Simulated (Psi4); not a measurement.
**CH4F2Si (SMILES C[SiH](F)F): M06-2X/cc-pVDZ**

What is the energy change on altering one bond length of CH4F2Si at M06-2X/cc-pVDZ? 

The results are computed with Psi4 1.11.

2 further runs of the same task are left out: 2 set aside as unsound or not needed.

## (1) The molecule

CH4F2Si has 8 atoms, charge 0, and is taken as a singlet. As SMILES, `C[SiH](F)F`. The coordinates come from a PBE0-D4/def2-TZVP relaxation.

Bond lengths: C1–Si2 1.840 Å, Si2–F3 1.591 Å, Si2–F4 1.591 Å, C1–H5 1.092 Å, C1–H6 1.093 Å, C1–H7 1.093 Å, Si2–H8 1.477 Å. Some angles: C1–Si2–F3 109.8°, C1–Si2–F4 109.8°, F3–Si2–F4 106.8°, C1–Si2–H8 114.8°, F3–Si2–H8 107.6°, F4–Si2–H8 107.6°, Si2–C1–H5 110.7°, Si2–C1–H6 110.6°, Si2–C1–H7 110.6°, H5–C1–H6 108.3°.

## (2) A single-point energy at M06-2X/cc-pVDZ

calc.in reads:

```
memory 2.2 GB

molecule {
  0 1
  C     -0.387100     0.881700    -0.174700
  Si     0.329300    -0.775200     0.180600
  F      1.916300    -0.678300     0.226700
  F     -0.035400    -1.783900    -0.994000
  H     -0.013400     1.269000    -1.125400
  H     -0.122700     1.591000     0.613300
  H     -1.476800     0.824400    -0.231400
  H     -0.118100    -1.385700     1.449000
  symmetry c1
  no_reorient
  no_com
}

set {
  basis cc-pVDZ
  puream true
  e_convergence 1e-09
  d_convergence 1e-08
  scf_type pk
  dft_radial_points 99
  dft_spherical_points 590
}

e = energy("m06-2x")
```

The run is started by

```
$ psi4 -i calc.in -o calc.out -n 1
```

calc.out:

```text
[...]
  Running in c1 symmetry.
[...]
  Nuclear repulsion =  183.047944540804394
[...]
  Multiplicity = 1
[...]
  Nalpha       = 21
  Nbeta        = 21
[...]
    Number of basis functions: 80
[...]
   @RKS iter   1:  -529.53874642653932   -4.78146e-01   7.75006e-03 DIIS/ADIIS
[...]
   @RKS iter  10:  -529.70805286195969   -1.81899e-12   4.17936e-09 DIIS
[...]
    Orbital Energies [Eh]
    ---------------------
    Doubly Occupied:
       1A    -67.104590     2A    -25.250335     3A    -25.250333
       4A    -10.547015     5A     -5.628230     6A     -3.939042
       7A     -3.936995     8A     -3.934394     9A     -1.344982
      10A     -1.324968    11A     -0.811335    12A     -0.653208
      13A     -0.579307    14A     -0.562871    15A     -0.551338
      16A     -0.521627    17A     -0.505891    18A     -0.487564
      19A     -0.477313    20A     -0.459527    21A     -0.387314
[...]
  @RKS Final Energy:  -529.70805286195969
   => Energetics <=
    Nuclear Repulsion Energy =            183.0479445408043944
    One-Electron Energy =               -1097.8674778399238221
    Two-Electron Energy =                 408.4205174131378158
    DFT Exchange-Correlation Energy =     -23.3090369759780280
    Empirical Dispersion Energy =           0.0000000000000000
    VV10 Nonlocal Energy =                  0.0000000000000000
    Total Energy =                       -529.7080528619596862
[...]
 Multipole Moments:
 ------------------------------------------------------------------------------------
     Multipole            Electronic (a.u.)      Nuclear  (a.u.)        Total (a.u.)
 ------------------------------------------------------------------------------------
 L = 1.  Multiply by 2.5417464519 to convert [e a0] to [Debye]
 Dipole X            :        -33.5714534           33.0412944           -0.5301590
 Dipole Y            :         48.6648546          -48.0438301            0.6210245
 Dipole Z            :          9.2046687           -8.9195073            0.2851614
 Magnitude           :                                                    0.8649029
[...]
```

Wall time 43 s (1 thread of Intel Xeon Platinum 8259CL at 2.50GHz (Skylake/Cascade Lake), shared host); peak memory 1.5 GiB.

## (3) The distorted shape: energy and forces at M06-2X/cc-pVDZ

calc.inp reads:

```
memory 2200 MB

molecule mol {
  0 1
  C     -0.602015     1.378759    -0.281288
  Si     0.329300    -0.775200     0.180600
  F      1.916300    -0.678300     0.226700
  F     -0.035400    -1.783900    -0.994000
  H     -0.228315     1.766059    -1.231988
  H     -0.337615     2.088059     0.506712
  H     -1.691715     1.321459    -0.337988
  H     -0.118100    -1.385700     1.449000
  symmetry c1
  no_reorient
  no_com
}

set globals {
  basis cc-pVDZ
  puream true
  e_convergence 1e-09
  d_convergence 1e-08
  scf_type pk
  dft_radial_points 99
  dft_spherical_points 590
}

e = gradient("m06-2x")
```

The run is started by

```
$ psi4 calc.inp calc.out -n 1
```

calc.out (excerpt; [...] marks lines left out):

```text
[...]
  Running in c1 symmetry.
[...]
  Nuclear repulsion =  171.564865258876523
[...]
  Multiplicity = 1
[...]
  Nalpha       = 21
  Nbeta        = 21
[...]
    Number of basis functions: 80
[...]
   @RKS iter   1:  -529.47262018542779   -7.70475e-01   7.68234e-03 ADIIS/DIIS
[...]
   @RKS iter  10:  -529.65317036462045   -7.73070e-12   6.12474e-09 DIIS
[...]
  @RKS Final Energy:  -529.65317036462045
   => Energetics <=
    Nuclear Repulsion Energy =            171.5648652588765231
    One-Electron Energy =               -1074.5541398976342862
    Two-Electron Energy =                 396.5838157047697905
    DFT Exchange-Correlation Energy =     -23.2477114306325561
    Empirical Dispersion Energy =           0.0000000000000000
    VV10 Nonlocal Energy =                  0.0000000000000000
    Total Energy =                       -529.6531703646204505
[...]
 Multipole Moments:
 ------------------------------------------------------------------------------------
     Multipole            Electronic (a.u.)      Nuclear  (a.u.)        Total (a.u.)
 ------------------------------------------------------------------------------------
 L = 1.  Multiply by 2.5417464519 to convert [e a0] to [Debye]
 Dipole X            :        -29.8016836           29.3861200           -0.4155637
 Dipole Y            :         39.9194706          -39.5900817            0.3293889
 Dipole Z            :         11.0984145          -10.7323065            0.3661080
 Magnitude           :                                                    0.6443798
[...]
  -Total Gradient:
     Atom            X                  Y                   Z
    ------   -----------------  -----------------  -----------------
       1       -0.022163221322     0.051190194180    -0.010926884864
       2        0.049246989871    -0.076642164850    -0.009290927203
       3       -0.030188301852    -0.004613166891    -0.000125911100
       4        0.008217484177     0.017132923790     0.023878312763
       5       -0.005407556325     0.004883309753     0.004225690895
       6       -0.004787462024     0.002742138131    -0.006192876271
       7        0.003522904729     0.007445865265    -0.001018869178
       8        0.001595085555    -0.002073919419    -0.000665667647
[...]
```

Run time: 62 s. Hardware: 1 thread of Intel Xeon Platinum 8259CL at 2.50GHz (Skylake/Cascade Lake), shared host; peak memory 1.4 GiB.

## (4) Summary of results

At M06-2X/cc-pVDZ:

```
                                                          quantity          value
                                         first shape: total energy  -529.70805 Eh
                                        first shape: dipole moment         2.20 D
                                          first shape: HOMO energy      -10.54 eV
                                          first shape: LUMO energy        2.50 eV
                                        first shape: HOMO–LUMO gap       13.04 eV
                                     distorted shape: total energy  -529.65317 Eh
                                    distorted shape: dipole moment         1.64 D
                                      distorted shape: HOMO energy       -9.27 eV
                                      distorted shape: LUMO energy        1.01 eV
                                    distorted shape: HOMO–LUMO gap       10.28 eV
                         distorted shape: largest force on an atom     4.709 eV/Å
energy change with the C1–Si2 bond stretched from 1.840 to 2.392 Å       1.493 eV
```

**Reading.** With the C1–Si2 bond stretched from 1.840 to 2.392 Å the energy rises by 1.49 eV (34 kcal/mol). The first shape isn't relaxed at this level, so the change isn't measured from a minimum.
